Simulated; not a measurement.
# YMgC2N2: a trial structure relaxed

The task: take a trial cell of YMgC2N2 to zero force and stress.

Computed with an electronic-structure code (DFT PBE, scalar-relativistic, plane waves, PAW, unless a step's input says otherwise).

### 1 The starting structure

It takes space group P-1 (No. 2, triclinic). Conventional cell: a = 4.068 Å, b = 4.293 Å, c = 10.120 Å, α = 84.13°, β = 79.48°, γ = 62.14°. Y (site symmetry -1) has 2 N at 2.21 Å in its first shell of neighbours. Around Mg (site symmetry -1) lie 2 C at 1.98 Å. Around C (site symmetry 1) lie 1 N at 1.17 Å and 1 Mg at 1.98 Å. N (site symmetry 1) has 1 C at 1.17 Å in its first shell of neighbours.

As a file:

```cif
data_structure
_symmetry_space_group_name_H-M 'P-1'
_symmetry_Int_Tables_number 2
_cell_length_a 4.0682
_cell_length_b 4.2925
_cell_length_c 10.1200
_cell_angle_alpha 84.134
_cell_angle_beta 79.482
_cell_angle_gamma 62.141
_cell_volume 153.59
loop_
_atom_site_label
_atom_site_type_symbol
_atom_site_symmetry_multiplicity
_atom_site_Wyckoff_symbol
_atom_site_fract_x
_atom_site_fract_y
_atom_site_fract_z
_atom_site_occupancy
Y1 Y 1 h 0.50000 0.50000 0.50000 1
Mg1 Mg 1 a 0.00000 0.00000 0.00000 1
C1 C 2 i 0.81530 0.18470 0.18470 1
N1 N 2 i 0.70616 0.29384 0.29384 1
```

Recipe of the guess: packed cyanide-bridged chains (P-1, No. 2). Lengths come from tabulated atomic sizes and are only a guess.

### 2 A first look at the guess

File input.yaml:

```yaml
crystal:
  lattice:
    - [4.06815167, 0.0, 0.0]
    - [2.00584635, 3.79502855, 0.0]
    - [1.84738815, 0.1934434, 9.94808032]
  atoms:
    - { symbol: "Y", position: [0.5, 0.5, 0.5] }
    - { symbol: Mg, position: [0.0, 0.0, 0.0] }
    - { symbol: C, position: [0.81529851, 0.18470149, 0.18470149] }
    - { symbol: C, position: [0.18470149, 0.81529851, 0.81529851] }
    - { symbol: "N", position: [0.70615672, 0.29384328, 0.29384328] }
    - { symbol: "N", position: [0.29384328, 0.70615672, 0.70615672] }
basis:
  ecutwfc: 420
kpoints:
  mp_grid: { grid: [6, 4, 2] }
hamiltonian:
  xc: pbe
scf:
  occupations: { method: gaussian, width: 0.1 }
  lower_state_search: "off"
output:
  forces: true
  stress: true
  eigenvalues: true
```

The run is started by

```console
$ dft run input.yaml --threads 1 --pin off --max-ram 2560MiB --backend cpu --events-out ev --progress --plain --runs-dir out
```

The program printed, cut to the lines that bear on the results:

```text
[...]
SCF converged after 9 iterations
Free energy (F): -7040.157756 eV
[...]
E sigma→0 (E₀):  -7040.149728 eV
Entropy (-TS):   -0.016056 eV (-2.676 meV/atom)
Fermi energy:    3.419104 eV
[...]
--- Forces (eV/Å), atoms counted from 1 ---
  atom   1  Y      0.00000000     0.00000000     0.00000000
  atom   2  Mg     0.00000000     0.00000000     0.00000000
  atom   3  C      0.00709348    -0.08702129    -0.67514897
  atom   4  C     -0.00709348     0.08702129     0.67514897
  atom   5  N     -0.00962357     0.18544737     0.66716511
  atom   6  N      0.00962357    -0.18544737    -0.66716511
[...]
--- Stress (GPa, compression-positive) ---
       -2.990851      -0.059142      -0.199757
       -0.059142      -1.763807       4.059061
       -0.199757       4.059061      12.733493
  P = ⅓ Tr σ = 2.6596 GPa (26.596 kbar)
--- Band table (eV; the first three rows and the last of 28) ---
  k-point 0: bands = ["-73.2291", "-40.2290", "-40.0468", "-40.0234", "-39.8803", "-20.3887", "-20.2415", "-20.1518", "-15.8932", "-15.7252", "-5.6713", "-4.4845", "-3.3867", "-2.0636", "-1.9667", "-1.8900", "-1.8843", "-1.7806", "1.5115", "3.7275", "4.3727", "4.7208", "4.8016", "5.2059", "5.2409"]
[...]
```

It took 2.2 s on 1 thread of AMD EPYC 9R45 (Zen 5), shared host; peak memory 0.47 GiB.

Read-out: pressure 2.7 GPa, largest force 0.69 eV/Å, gap on this mesh none (metal). A guess like this is first relaxed loosely on the coarse mesh.

### 3 Spin check on a coarse mesh

File input.yaml:

```yaml
crystal:
  lattice:
    - [4.06815167, 0.0, 0.0]
    - [2.00584635, 3.79502855, 0.0]
    - [1.84738815, 0.1934434, 9.94808032]
  atoms:
    - { symbol: "Y", position: [0.5, 0.5, 0.5] }
    - { symbol: Mg, position: [0.0, 0.0, 0.0] }
    - { symbol: C, position: [0.81529851, 0.18470149, 0.18470149], spin: 1.0 }
    - { symbol: C, position: [0.18470149, 0.81529851, 0.81529851], spin: 1.0 }
    - { symbol: "N", position: [0.70615672, 0.29384328, 0.29384328], spin: 1.0 }
    - { symbol: "N", position: [0.29384328, 0.70615672, 0.70615672], spin: 1.0 }
basis:
  ecutwfc: 420
kpoints:
  mp_grid: { grid: [6, 4, 2] }
hamiltonian:
  xc: pbe
scf:
  occupations: { method: gaussian, width: 0.1 }
  lower_state_search: "off"
output:
  forces: true
  stress: true
  eigenvalues: true
  populations: true
magnetization:
  spin_polarized: true
```

The run is started by

```console
$ dft run input.yaml --threads 1 --pin off --max-ram 2560MiB --backend cpu --events-out ev --progress --plain --runs-dir out
```

The program printed, cut to the lines that bear on the results:

```text
[...]
SCF converged after 22 iterations
Magnetization: -0.0000 μB (19.5000 up, 19.5000 down)
Absolute magnetization: 0.0001 μB (∫|ρ↑−ρ↓|, with the PAW one-centre terms)
Spin contamination: 0.0000 ħ² per cell (⟨S²⟩ above its minimum at these occupations)
[...]
       -0.199765       4.059096      12.733569
  P = ⅓ Tr σ = 2.6596 GPa (26.596 kbar)
--- Band table (eV; the first three rows and the last of 56) ---
[...]
--- Löwdin populations: 6 sites ---
  site symbol       q [e]    m [muB]
     0      Y     10.4404     0.0000
     1     Mg      8.5746    -0.0000
     2      C      4.4268    -0.0000
     3      C      4.4268    -0.0000
     4      N      5.2543    -0.0000
     5      N      5.2543    -0.0000
  spilling = 0.015971 (of n_electrons = 39.000000)
```

It took 10 s on 1 thread of AMD EPYC 9R45 (Zen 5), shared host; peak memory 0.55 GiB.

Site by site:

| atom | Löwdin electrons |
| --- | --- |
| Y1 | 10.44 |
| Mg2 | 8.57 |
| C3 | 4.43 |
| C4 | 4.43 |
| N5 | 5.25 |
| N6 | 5.25 |

The Löwdin counts miss 0.62 of the 39 electrons, which the atomic orbitals do not span, so they are no charges.

The same cell is solved with trial moments on C and N. The largest site moment that stays is 0.00 μB and the cell's total 0.00 μB. The workflow keeps spin only above 0.25 μB on a site, so the next run goes without spin.

(Part 1 of 3 ends here.)
